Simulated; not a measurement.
# C3ClGeN3: the cost of one run

Method: BLYP/def2-SVP; program: unnamed code, Gaussian basis.

## (1) Structure used throughout

The geometry comes from an earlier relaxation with PBE0-D4 in a triple-zeta def2 set; it is a stationary point, not always the lowest conformer.

SMILES `N#[C][Ge]([Cl])([C]#N)[C]#N`, 8 atoms, charge 0, spin multiplicity 1.

Atoms are counted from 1 here; the program's logs count them from 0.

Bond lengths: N1–C2 1.150 Å, C2–Ge3 1.900 Å, Ge3–Cl4 2.103 Å, Ge3–C5 1.900 Å, Ge3–C7 1.900 Å, C5–N6 1.150 Å, C7–N8 1.150 Å. Angles: N1–C2–Ge3 179.4°, C2–Ge3–Cl4 110.0°, C2–Ge3–C5 108.9°, C2–Ge3–C7 108.9°, Cl4–Ge3–C5 110.0°, Cl4–Ge3–C7 110.0°, C5–Ge3–C7 108.9°, Ge3–C5–N6 179.4°, Ge3–C7–N8 179.4°.

## (2) Dynamics

in.yaml

```yaml
crystal:
  periodic: [false, false, false]
  atoms:
    - {symbol: N, position_ang: [2.584335, 0.046250, 1.427273]}
    - {symbol: C, position_ang: [1.647901, 0.039383, 0.759359]}
    - {symbol: Ge, position_ang: [0.111991, 0.029814, -0.359050]}
    - {symbol: Cl, position_ang: [0.686060, 0.240666, -2.370764]}
    - {symbol: C, position_ang: [-1.027191, 1.464312, 0.145359]}
    - {symbol: N, position_ang: [-1.715985, 2.337013, 0.440352]}
    - {symbol: C, position_ang: [-0.816956, -1.609812, -0.116900]}
    - {symbol: N, position_ang: [-1.378055, -2.604725, 0.018671]}
basis:
  gaussian: {orbitals: def2-SVP}
hamiltonian: {xc: {name: BLYP}}
md: {timestep: 0.5 fs, n_steps: 20, ensemble: nve, temperature: 500, initial_velocities: maxwell_boltzmann, seed: 584}
```

Launch:

```sh
$ dft run in.yaml --threads 4 --pin off --events-out ev --progress --plain --max-ram 11315MiB
```

What time and memory should one allow on 4 threads of Arm Neoverse V1, shared host?

About 34 s, with a peak of 0.57 GiB.
